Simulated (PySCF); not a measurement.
# Ways to converge the SCF of TlCl

Aim: find out which solver settings change the answer for TlCl.

Computed with PySCF 2.14.0. Level: each script names its method and basis.

2 further runs of the same task are left out: 1 for a known fault of the program, 1 that didn't finish.

## (1) Starting geometry

TlCl: 2 atoms, charge 0, spin multiplicity 1.

Bond lengths: Tl1–Cl2 2.400 Å.

## (2) The run that the others are compared with

input.py

```python
from pyscf import gto, scf
from pyscf.geomopt.geometric_solver import optimize

mol = gto.M(
    atom='Tl 0 0 0; Cl 0 0 2.4',
    basis='def2-svp',
    ecp={'Tl': 'def2-svp'},
    charge=0,
    spin=0,
    verbose=4,
)
mf = scf.RHF(mol)
mf.kernel()
mol_eq = optimize(mf, maxsteps=30)
print('optimised geometry (angstrom)')
print(mol_eq.tostring('raw'))
print('orbital energies (hartree):', mf.mo_energy[..., max(0, mol.nelec[1]-3):mol.nelec[0]+3].round(4))
```

Started as:

```console
OMP_NUM_THREADS=1 python input.py
```

Its log is not repeated here.

In short: at the starting geometry E(SCF) = -630.942074 Eh, 10 cycles, optimised bond 2.544 Å in 5 steps; the optimisation lowers the energy by 0.114 eV.

## (3) DIIS space off

Run 1 changes DIIS space: default → off.

input.py, as its differences from that of step 2:

```diff
@@ -12,2 +12,3 @@
 mf = scf.RHF(mol)
+mf.diis = False
 mf.kernel()
```

Started as:

```console
OMP_NUM_THREADS=1 python input.py
```

The program printed:

```text
PySCF version 2.14.0

[INPUT] verbose = 4
[INPUT] num. atoms = 2
[INPUT] num. electrons = 38
[INPUT] charge = 0
[INPUT] spin (= nelec alpha-beta = 2S) = 0
[INPUT] symmetry False subgroup None
[INPUT] Mole.unit = angstrom
[INPUT] Symbol           X                Y                Z      unit          X                Y                Z       unit  Magmom
[INPUT]  1 Tl     0.000000000000   0.000000000000   0.000000000000 AA    0.000000000000   0.000000000000   0.000000000000 Bohr   0.0
[INPUT]  2 Cl     0.000000000000   0.000000000000   2.400000000000 AA    0.000000000000   0.000000000000   4.535342698956 Bohr   0.0

nuclear repulsion = 78.71511012435
number of shells = 18
number of NR pGTOs = 97
number of NR cGTOs = 44
basis = def2-svp
ecp = {'Tl': 'def2-svp'}

******** <class 'pyscf.scf.hf.RHF'> ********
method = RHF
initial guess = minao
damping factor = 0
level_shift factor = 0
DIIS disabled
SCF conv_tol = 1e-09
SCF conv_tol_grad = None
SCF max_cycles = 50
direct_scf = True
direct_scf_tol = 1e-13
Set gradient conv threshold to 3.16228e-05
Initial guess from minao.
init E= -608.626095573166
  HOMO = -0.725824685187561  LUMO = -0.40877932959569  gap/eV = 8.62724
cycle= 1 E= -630.716567201979  delta_E= -22.1  |g|= 0.957  |ddm|= 11.8
  HOMO = -0.265103056003412  LUMO = 0.0718415881150944  gap/eV = 9.16873
cycle= 2 E= -630.927664488892  delta_E= -0.211  |g|= 0.306  |ddm|=  2.6
  HOMO = -0.360425787764378  LUMO = 0.0184700381052242  gap/eV = 10.31028
cycle= 3 E= -630.940599050878  delta_E= -0.0129  |g|= 0.0823  |ddm|= 0.417
  HOMO = -0.342728903108764  LUMO = 0.0342087278234837  gap/eV = 10.25700
cycle= 4 E= -630.941896781048  delta_E= -0.0013  |g|= 0.0279  |ddm|= 0.189
  HOMO = -0.347971855542653  LUMO = 0.0284860958595472  gap/eV = 10.24394
cycle= 5 E= -630.942049571081  delta_E= -0.000153  |g|= 0.00979  |ddm|= 0.0433
  HOMO = -0.347009126111935  LUMO = 0.0301827933033273  gap/eV = 10.26391
cycle= 6 E= -630.942070556995  delta_E= -2.1e-05  |g|= 0.00381  |ddm|= 0.0223
  HOMO = -0.347212785319982  LUMO = 0.0295153717319029  gap/eV = 10.25130
cycle= 7 E= -630.942073789612  delta_E= -3.23e-06  |g|= 0.00149  |ddm|= 0.00642
  HOMO = -0.347200335151527  LUMO = 0.0297305313361799  gap/eV = 10.25681
cycle= 8 E= -630.942074330093  delta_E= -5.4e-07  |g|= 0.000619  |ddm|= 0.00326
  HOMO = -0.347178845878375  LUMO = 0.0296421230001721  gap/eV = 10.25382
cycle= 9 E= -630.942074425813  delta_E= -9.57e-08  |g|= 0.000253  |ddm|= 0.00111
  HOMO = -0.347187282087205  LUMO = 0.0296732228460183  gap/eV = 10.25490
cycle= 10 E= -630.942074443549  delta_E= -1.77e-08  |g|= 0.000108  |ddm|= 0.000533
  HOMO = -0.347178275492574  LUMO = 0.0296602747549901  gap/eV = 10.25430
cycle= 11 E= -630.94207444697  delta_E= -3.42e-09  |g|= 4.48e-05  |ddm|= 0.000203
  HOMO = -0.347180211016365  LUMO = 0.0296651916035356  gap/eV = 10.25449
cycle= 12 E= -630.942074447656  delta_E= -6.86e-10  |g|= 1.95e-05  |ddm|= 9.36e-05
  HOMO = -0.347178039116812  LUMO = 0.0296631709977819  gap/eV = 10.25437
Extra cycle  E= -630.942074447799  delta_E= -1.43e-10  |g|= 8.28e-06  |ddm|= 3.9e-05
converged SCF energy = -630.942074447799
Create scanner for <class 'pyscf.grad.rhf.Gradients'>
Create scanner for <class 'pyscf.scf.hf.RHF'>
input.py

Current date and time:

#|     Arguments passed to driver run_optimizer():      |#
logIni                    <dir>
maxiter                   30
----------------------------------------------------------
Custom engine selected.
Bonds will be generated from interatomic distances less than 1.20 times sum of covalent radii
6 internal coordinates being used (instead of 6 Cartesians)
Internal coordinate system (atoms numbered from 1):
Distance 1-2
Translation-X 1-2
Translation-Y 1-2
Translation-Z 1-2
Rotation-A 1-2
Rotation-B 1-2
Rotation-C 1-2
> ===== Optimization Info: ====
> Job type: Energy minimization
> Maximum number of optimization cycles: 30
> Initial / maximum trust radius (Angstrom): 0.100 / 0.300
> Convergence Criteria:
> Will converge when all 5 criteria are reached:
>  |Delta-E| < 1.00e-06
>  RMS-Grad  < 3.00e-04
>  Max-Grad  < 4.50e-04
>  RMS-Disp  < 1.20e-03
>  Max-Disp  < 1.80e-03
> === End Optimization Info ===

Geometry optimization cycle 1
Cartesian coordinates (Angstrom)
 Atom        New coordinates             dX        dY        dZ
  Tl   0.000000   0.000000   0.000000    0.000000  0.000000  0.000000
  Cl   0.000000   0.000000   2.400000    0.000000  0.000000  0.000000

WARN: Mole.unit (angstrom) is changed to Bohr

New geometry
   1 Tl     0.000000000000   0.000000000000   0.000000000000 AA    0.000000000000   0.000000000000   0.000000000000 Bohr
   2 Cl     0.000000000000   0.000000000000   2.400000000000 AA    0.000000000000   0.000000000000   4.535342698956 Bohr

******** <class 'pyscf.scf.hf.RHF_Scanner'> ********
method = RHF_Scanner
initial guess = minao
damping factor = 0
level_shift factor = 0
DIIS disabled
SCF conv_tol = 1e-09
SCF conv_tol_grad = None
SCF max_cycles = 50
direct_scf = True
direct_scf_tol = 1e-13
Set gradient conv threshold to 3.16228e-05
init E= -630.942074447799
  HOMO = -0.347178320671787  LUMO = 0.0296639915655703  gap/eV = 10.25440
cycle= 1 E= -630.942074447829  delta_E= -3.04e-11  |g|= 3.72e-06  |ddm|= 1.77e-05
  HOMO = -0.347177849873837  LUMO = 0.029663665436309  gap/eV = 10.25438
Extra cycle  E= -630.942074447838  delta_E= -8.19e-12  |g|= 1.62e-06  |ddm|= 7.92e-06
converged SCF energy = -630.942074447838

******** <class 'pyscf.grad.rhf.Gradients_Scanner'> for <class 'pyscf.scf.hf.RHF_Scanner'> ********
unit = Eh/Bohr
--------------- RHF_Scanner gradients ---------------
         x                y                z
0 Tl    -0.0000000000     0.0000000000     0.0339272534
1 Cl     0.0000000000    -0.0000000000    -0.0339272534
----------------------------------------------
cycle 1: E = -630.942074448  dE = -630.942  norm(grad) = 0.0479804
Step    0 : Gradient = 3.393e-02/3.393e-02 (rms/max) Energy = -630.9420744478
Hessian Eigenvalues: 5.00000e-02 5.00000e-02 5.00000e-02 ... 5.00000e-02 5.00000e-02 1.15441e-01

Geometry optimization cycle 2
Cartesian coordinates (Angstrom)
 Atom        New coordinates             dX        dY        dZ
  Tl   0.000000  -0.000000  -0.077761    0.000000 -0.000000 -0.077761
  Cl  -0.000000   0.000000   2.477761   -0.000000  0.000000  0.077761
New geometry
   1 Tl     0.000000000000  -0.000000000000  -0.077760522610 AA    0.000000000000  -0.000000000000  -0.146946091036 Bohr
   2 Cl    -0.000000000000   0.000000000000   2.477760522609 AA   -0.000000000000   0.000000000000   4.682288789991 Bohr

******** <class 'pyscf.scf.hf.RHF_Scanner'> ********
method = RHF_Scanner
initial guess = minao
damping factor = 0
level_shift factor = 0
DIIS disabled
SCF conv_tol = 1e-09
SCF conv_tol_grad = None
SCF max_cycles = 50
direct_scf = True
direct_scf_tol = 1e-13
Set gradient conv threshold to 3.16228e-05
init E= -630.921265799547
  HOMO = -0.367202650098573  LUMO = 0.0180085410074292  gap/eV = 10.48213
cycle= 1 E= -630.945892302735  delta_E= -0.0246  |g|= 0.0315  |ddm|= 0.163
  HOMO = -0.348690138862799  LUMO = 0.0214732653022304  gap/eV = 10.07266
cycle= 2 E= -630.946209844202  delta_E= -0.000318  |g|= 0.0131  |ddm|= 0.0666
  HOMO = -0.352402163020679  LUMO = 0.0224017293920196  gap/eV = 10.19893
cycle= 3 E= -630.946248132346  delta_E= -3.83e-05  |g|= 0.00495  |ddm|= 0.0233
  HOMO = -0.350895144761317  LUMO = 0.0221607800147156  gap/eV = 10.15137
cycle= 4 E= -630.94625403544  delta_E= -5.9e-06  |g|= 0.00205  |ddm|= 0.00936
  HOMO = -0.351378933799944  LUMO = 0.0223419405739194  gap/eV = 10.16946
cycle= 5 E= -630.946255013573  delta_E= -9.78e-07  |g|= 0.000831  |ddm|= 0.00368
  HOMO = -0.351150292973462  LUMO = 0.0222776758569754  gap/eV = 10.16149
cycle= 6 E= -630.946255182557  delta_E= -1.69e-07  |g|= 0.000347  |ddm|= 0.00157
  HOMO = -0.351220569722414  LUMO = 0.0223138082395048  gap/eV = 10.16439
cycle= 7 E= -630.946255212728  delta_E= -3.02e-08  |g|= 0.000144  |ddm|= 0.000625
  HOMO = -0.351183381918905  LUMO = 0.022301048909954  gap/eV = 10.16303
cycle= 8 E= -630.946255218299  delta_E= -5.57e-09  |g|= 6.04e-05  |ddm|= 0.000272
  HOMO = -0.35119403150538  LUMO = 0.0223077115157454  gap/eV = 10.16350
cycle= 9 E= -630.946255219367  delta_E= -1.07e-09  |g|= 2.55e-05  |ddm|= 0.000111
  HOMO = -0.3511876133376  LUMO = 0.022305408615899  gap/eV = 10.16326
cycle= 10 E= -630.946255219581  delta_E= -2.14e-10  |g|= 1.08e-05  |ddm|= 4.9e-05
  HOMO = -0.351189221445816  LUMO = 0.0223066033248648  gap/eV = 10.16334
Extra cycle  E= -630.946255219626  delta_E= -4.51e-11  |g|= 4.71e-06  |ddm|= 2.09e-05
converged SCF energy = -630.946255219626

******** <class 'pyscf.grad.rhf.Gradients_Scanner'> for <class 'pyscf.scf.hf.RHF_Scanner'> ********
unit = Eh/Bohr
--------------- RHF_Scanner gradients ---------------
         x                y                z
0 Tl    -0.0000000000    -0.0000000000    -0.0020232523
1 Cl     0.0000000000     0.0000000000     0.0020232523
----------------------------------------------
cycle 2: E = -630.94625522  dE = -0.00418077  norm(grad) = 0.00286131
Step    1 : Displace = 7.776e-02/7.776e-02 (rms/max) Trust = 1.000e-01 (=) Grad = 2.023e-03/2.023e-03 (rms/max) E (change) = -630.9462552196 (-4.181e-03) Quality = 0.839
Hessian Eigenvalues: 5.00000e-02 5.00000e-02 5.00000e-02 ... 5.00000e-02 5.00000e-02 1.22325e-01

Geometry optimization cycle 3
Cartesian coordinates (Angstrom)
 Atom        New coordinates             dX        dY        dZ
  Tl   0.000000   0.000000  -0.073384    0.000000  0.000000  0.004376
  Cl  -0.000000  -0.000000   2.473384   -0.000000 -0.000000 -0.004376
New geometry
   1 Tl     0.000000000000   0.000000000000  -0.073384251630 AA    0.000000000000   0.000000000000  -0.138676137437 Bohr
   2 Cl    -0.000000000000  -0.000000000000   2.473384251630 AA   -0.000000000000  -0.000000000000   4.674018836392 Bohr

******** <class 'pyscf.scf.hf.RHF_Scanner'> ********
method = RHF_Scanner
initial guess = minao
damping factor = 0
level_shift factor = 0
DIIS disabled
SCF conv_tol = 1e-09
SCF conv_tol_grad = None
SCF max_cycles = 50
direct_scf = True
direct_scf_tol = 1e-13
Set gradient conv threshold to 3.16228e-05
init E= -630.948075227388
  HOMO = -0.35015387996268  LUMO = 0.0230194158339671  gap/eV = 10.15456
cycle= 1 E= -630.946275108192  delta_E= 0.0018  |g|= 0.00179  |ddm|= 0.00871
  HOMO = -0.351258265087164  LUMO = 0.0227521841466462  gap/eV = 10.17734
cycle= 2 E= -630.946276114632  delta_E= -1.01e-06  |g|= 0.00073  |ddm|= 0.0036
  HOMO = -0.35104327735009  LUMO = 0.0227164441026713  gap/eV = 10.17052
cycle= 3 E= -630.94627623238  delta_E= -1.18e-07  |g|= 0.000271  |ddm|= 0.00129
  HOMO = -0.351129527975437  LUMO = 0.0227264350986413  gap/eV = 10.17314
cycle= 4 E= -630.946276250059  delta_E= -1.77e-08  |g|= 0.000111  |ddm|= 0.000501
  HOMO = -0.351102296600418  LUMO = 0.0227177219246745  gap/eV = 10.17216
cycle= 5 E= -630.94627625295  delta_E= -2.89e-09  |g|= 4.49e-05  |ddm|= 0.000201
  HOMO = -0.351114843714386  LUMO = 0.0227209369997634  gap/eV = 10.17259
cycle= 6 E= -630.946276253447  delta_E= -4.97e-10  |g|= 1.87e-05  |ddm|= 8.39e-05
  HOMO = -0.351111029670779  LUMO = 0.0227190727406801  gap/eV = 10.17244
Extra cycle  E= -630.946276253536  delta_E= -8.87e-11  |g|= 7.77e-06  |ddm|= 3.39e-05
converged SCF energy = -630.946276253536

******** <class 'pyscf.grad.rhf.Gradients_Scanner'> for <class 'pyscf.scf.hf.RHF_Scanner'> ********
unit = Eh/Bohr
--------------- RHF_Scanner gradients ---------------
         x                y                z
0 Tl     0.0000000000    -0.0000000000    -0.0005119747
1 Cl    -0.0000000000     0.0000000000     0.0005119747
----------------------------------------------
cycle 3: E = -630.946276254  dE = -2.10339e-05  norm(grad) = 0.000724042
Step    2 : Displace = 4.376e-03/4.376e-03 (rms/max) Trust = 1.414e-01 (+) Grad = 5.120e-04/5.120e-04 (rms/max) E (change) = -630.9462762535 (-2.103e-05) Quality = 1.257
Hessian Eigenvalues: 5.00000e-02 5.00000e-02 5.00000e-02 ... 5.00000e-02 5.00000e-02 9.13716e-02

Geometry optimization cycle 4
Cartesian coordinates (Angstrom)
 Atom        New coordinates             dX        dY        dZ
  Tl   0.000000   0.000000  -0.071902   -0.000000  0.000000  0.001483
  Cl  -0.000000  -0.000000   2.471902    0.000000 -0.000000 -0.001483
New geometry
   1 Tl     0.000000000000   0.000000000000  -0.071901704546 AA    0.000000000000   0.000000000000  -0.135874529482 Bohr
   2 Cl    -0.000000000000  -0.000000000000   2.471901704545 AA   -0.000000000000  -0.000000000000   4.671217228436 Bohr

******** <class 'pyscf.scf.hf.RHF_Scanner'> ********
method = RHF_Scanner
initial guess = minao
damping factor = 0
level_shift factor = 0
DIIS disabled
SCF conv_tol = 1e-09
SCF conv_tol_grad = None
SCF max_cycles = 50
direct_scf = True
direct_scf_tol = 1e-13
Set gradient conv threshold to 3.16228e-05
init E= -630.94688513168
  HOMO = -0.350759782048554  LUMO = 0.0229604678299709  gap/eV = 10.16945
cycle= 1 E= -630.946277521846  delta_E= 0.000608  |g|= 0.000603  |ddm|= 0.00296
  HOMO = -0.351131575851415  LUMO = 0.0228706397154807  gap/eV = 10.17712
cycle= 2 E= -630.946277636952  delta_E= -1.15e-07  |g|= 0.000246  |ddm|= 0.00122
  HOMO = -0.351059794404634  LUMO = 0.0228584605990998  gap/eV = 10.17483
cycle= 3 E= -630.946277650415  delta_E= -1.35e-08  |g|= 9.15e-05  |ddm|= 0.000435
  HOMO = -0.351088736323749  LUMO = 0.0228618089044548  gap/eV = 10.17571
cycle= 4 E= -630.946277652437  delta_E= -2.02e-09  |g|= 3.76e-05  |ddm|= 0.000169
  HOMO = -0.351079657981007  LUMO = 0.0228588646100327  gap/eV = 10.17539
cycle= 5 E= -630.946277652769  delta_E= -3.32e-10  |g|= 1.52e-05  |ddm|= 6.78e-05
  HOMO = -0.351083870546761  LUMO = 0.0228599451583258  gap/eV = 10.17553
Extra cycle  E= -630.946277652826  delta_E= -5.74e-11  |g|= 6.33e-06  |ddm|= 2.84e-05
converged SCF energy = -630.946277652826

******** <class 'pyscf.grad.rhf.Gradients_Scanner'> for <class 'pyscf.scf.hf.RHF_Scanner'> ********
unit = Eh/Bohr
--------------- RHF_Scanner gradients ---------------
         x                y                z
0 Tl    -0.0000000000    -0.0000000000     0.0000136796
1 Cl     0.0000000000     0.0000000000    -0.0000136796
----------------------------------------------
cycle 4: E = -630.946277653  dE = -1.39929e-06  norm(grad) = 1.93459e-05
Step    3 : Displace = 1.483e-03/1.483e-03 (rms/max) Trust = 2.000e-01 (+) Grad = 1.368e-05/1.368e-05 (rms/max) E (change) = -630.9462776528 (-1.399e-06) Quality = 0.976
Hessian Eigenvalues: 5.00000e-02 5.00000e-02 5.00000e-02 ... 5.00000e-02 5.00000e-02 9.38130e-02

Geometry optimization cycle 5
Cartesian coordinates (Angstrom)
 Atom        New coordinates             dX        dY        dZ
  Tl   0.000000   0.000000  -0.071940    0.000000  0.000000 -0.000039
  Cl  -0.000000  -0.000000   2.471940   -0.000000 -0.000000  0.000039
New geometry
   1 Tl     0.000000000000   0.000000000000  -0.071940286277 AA    0.000000000000   0.000000000000  -0.135947438386 Bohr
   2 Cl    -0.000000000000  -0.000000000000   2.471940286276 AA   -0.000000000000  -0.000000000000   4.671290137341 Bohr

******** <class 'pyscf.scf.hf.RHF_Scanner'> ********
method = RHF_Scanner
initial guess = minao
damping factor = 0
level_shift factor = 0
DIIS disabled
SCF conv_tol = 1e-09
SCF conv_tol_grad = None
SCF max_cycles = 50
direct_scf = True
direct_scf_tol = 1e-13
Set gradient conv threshold to 3.16228e-05
init E= -630.94626189214
  HOMO = -0.351091815075051  LUMO = 0.0228530582545972  gap/eV = 10.17556
cycle= 1 E= -630.946277653637  delta_E= -1.58e-05  |g|= 1.4e-05  |ddm|= 7.59e-05
  HOMO = -0.351082803447335  LUMO = 0.0228556015175156  gap/eV = 10.17538
cycle= 2 E= -630.9462776537  delta_E= -6.28e-11  |g|= 5.48e-06  |ddm|= 2.77e-05
  HOMO = -0.351084493000187  LUMO = 0.0228558052066333  gap/eV = 10.17543
Extra cycle  E= -630.946277653706  delta_E= -6.14e-12  |g|= 1.97e-06  |ddm|= 9.73e-06
converged SCF energy = -630.946277653706

******** <class 'pyscf.grad.rhf.Gradients_Scanner'> for <class 'pyscf.scf.hf.RHF_Scanner'> ********
unit = Eh/Bohr
--------------- RHF_Scanner gradients ---------------
         x                y                z
0 Tl    -0.0000000000    -0.0000000000    -0.0000006745
1 Cl     0.0000000000     0.0000000000     0.0000006745
----------------------------------------------
cycle 5: E = -630.946277654  dE = -8.79936e-10  norm(grad) = 9.53884e-07
Step    4 : Displace = 3.858e-05/3.858e-05 (rms/max) Trust = 2.828e-01 (+) Grad = 6.745e-07/6.745e-07 (rms/max) E (change) = -630.9462776537 (-8.799e-10) Quality = 0.882
Hessian Eigenvalues: 5.00000e-02 5.00000e-02 5.00000e-02 ... 5.00000e-02 5.00000e-02 9.38130e-02
Converged! =D

    #| If this code has benefited your research, please support us by citing: |#
    #| Wang, L.-P.; Song, C.C. (2016) "Geometry optimization made simple with |#
    #| translation and rotation coordinates", J. Chem, Phys. 144, 214108.     |#
    #|                                     |#
optimised geometry (angstrom)
Tl          0.00000000        0.00000000       -0.07194029
Cl         -0.00000000       -0.00000000        2.47194029
orbital energies (hartree): [-0.4091 -0.4091 -0.3472  0.0297  0.0297  0.1025]
```

It took 6.7 s on 1 thread of Intel Xeon Platinum 8488C, shared host.

Outcome: at the starting geometry E(SCF) = -630.942074 Eh (no change), 12 cycles, optimised bond 2.544 Å in 5 steps; the optimisation lowers the energy by 0.114 eV.

Relaxation path:

| step | energy from step 1 (hartree) |
| --- | --- |
| 1 | 0.000000 |
| 2 | -0.004181 |
| 3 | -0.004202 |
| 4 | -0.004203 |
| 5 | -0.004203 |

The bond:

| bond | before (Å) | after (Å) | change (Å) |
| --- | --- | --- | --- |
| Tl1–Cl2 | 2.400 | 2.544 | +0.144 |

## (4) Smearing width 0.005 hartree

Run 2 changes smearing width: none → 0.005 hartree; step after the SCF: optimize → none.

input.py

```python
from pyscf import gto, scf

mol = gto.M(
    atom='Tl 0 0 0; Cl 0 0 2.4',
    basis='def2-svp',
    ecp={'Tl': 'def2-svp'},
    charge=0,
    spin=0,
    verbose=4,
)
mf = scf.RHF(mol)
mf = scf.addons.smearing_(mf, sigma=0.005, method='fermi')
mf.kernel()
mf.dip_moment()
print('orbital energies (hartree):', mf.mo_energy[..., max(0, mol.nelec[1]-3):mol.nelec[0]+3].round(4))
```

Started as:

```console
OMP_NUM_THREADS=1 python input.py
```

The program printed:

```text
[... 20 set-up lines left out, the same as in an earlier log ...]
******** <class 'pyscf.scf.smearing.SmearingRHF'> ********
method = SmearingRHF
[... 3 set-up lines left out, the same as in an earlier log ...]
DIIS = <class 'pyscf.scf.diis.CDIIS'>
diis_start_cycle = 1
diis_space = 8
diis_damp = 0
[... 7 set-up lines left out, the same as in an earlier log ...]
init E= -608.626095573166
    sigma = 0.005  Optimized mu = -0.56824338856  entropy = 3.71403659858e-12
    Total E(T) = -630.716567201979  Free energy = -630.716567201979  E0 = -630.716567201979
cycle= 1 E= -630.716567201979  delta_E= -22.1  |g|= 0.692  |ddm|= 11.8
    sigma = 0.005  Optimized mu = -0.098454582801  entropy = 4.55450659838e-13
    Total E(T) = -630.927664488892  Free energy = -630.927664488892  E0 = -630.927664488892
cycle= 2 E= -630.927664488892  delta_E= -0.211  |g|= 0.245  |ddm|=  2.6
    sigma = 0.005  Optimized mu = -0.159440797056  entropy = 5.73589733141e-15
    Total E(T) = -630.941745841627  Free energy = -630.941745841627  E0 = -630.941745841627
cycle= 3 E= -630.941745841627  delta_E= -0.0141  |g|= 0.0232  |ddm|= 0.347
    sigma = 0.005  Optimized mu = -0.157859859089  entropy = 6.08431199257e-15
    Total E(T) = -630.942040172042  Free energy = -630.942040172042  E0 = -630.942040172042
cycle= 4 E= -630.942040172042  delta_E= -0.000294  |g|= 0.00637  |ddm|= 0.0931
    sigma = 0.005  Optimized mu = -0.17828121297  entropy = 1.5428133569e-13
    Total E(T) = -630.942068274361  Free energy = -630.942068274361  E0 = -630.942068274361
cycle= 5 E= -630.942068274361  delta_E= -2.81e-05  |g|= 0.00166  |ddm|= 0.0204
    sigma = 0.005  Optimized mu = -0.157666919992  entropy = 8.06539692262e-15
    Total E(T) = -630.942074178321  Free energy = -630.942074178321  E0 = -630.942074178321
cycle= 6 E= -630.942074178321  delta_E= -5.9e-06  |g|= 0.0003  |ddm|= 0.0148
    sigma = 0.005  Optimized mu = -0.157528239503  entropy = 8.25781220612e-15
    Total E(T) = -630.942074411522  Free energy = -630.942074411522  E0 = -630.942074411522
cycle= 7 E= -630.942074411522  delta_E= -2.33e-07  |g|= 9.8e-05  |ddm|= 0.00192
    sigma = 0.005  Optimized mu = -0.157518185351  entropy = 8.25995054318e-15
    Total E(T) = -630.942074446537  Free energy = -630.942074446537  E0 = -630.942074446537
cycle= 8 E= -630.942074446537  delta_E= -3.5e-08  |g|= 1.94e-05  |ddm|= 0.000613
    sigma = 0.005  Optimized mu = -0.157526688192  entropy = 8.24569982433e-15
    Total E(T) = -630.94207444782  Free energy = -630.94207444782  E0 = -630.94207444782
cycle= 9 E= -630.94207444782  delta_E= -1.28e-09  |g|= 2.47e-06  |ddm|= 0.000141
    sigma = 0.005  Optimized mu = -0.157525550958  entropy = 8.24732447767e-15
    Total E(T) = -630.942074447838  Free energy = -630.942074447838  E0 = -630.942074447838
cycle= 10 E= -630.942074447838  delta_E= -1.8e-11  |g|= 3.79e-07  |ddm|= 1.78e-05
    sigma = 0.005  Optimized mu = -0.157525380574  entropy = 8.24759810644e-15
    Total E(T) = -630.942074447839  Free energy = -630.942074447839  E0 = -630.942074447839
Extra cycle  E= -630.942074447839  delta_E= -6.82e-13  |g|= 1.03e-07  |ddm|= 1.24e-06
converged SCF energy = -630.942074447839
Dipole moment(X, Y, Z, Debye): -0.00000, -0.00000, -3.65583
orbital energies (hartree): [-0.4091 -0.4091 -0.3472  0.0297  0.0297  0.1025]
```

Wall time 0.89 s (1 thread of Intel Xeon Platinum 8488C, shared host).

This run: E(SCF) = -630.942074 Eh (no change), 10 cycles, μ = 3.66 D.

The bond length is a typed value, not an optimised one. The energy is that at the smeared occupations, without the entropy term.

(Part 1 of 4 ends here.)
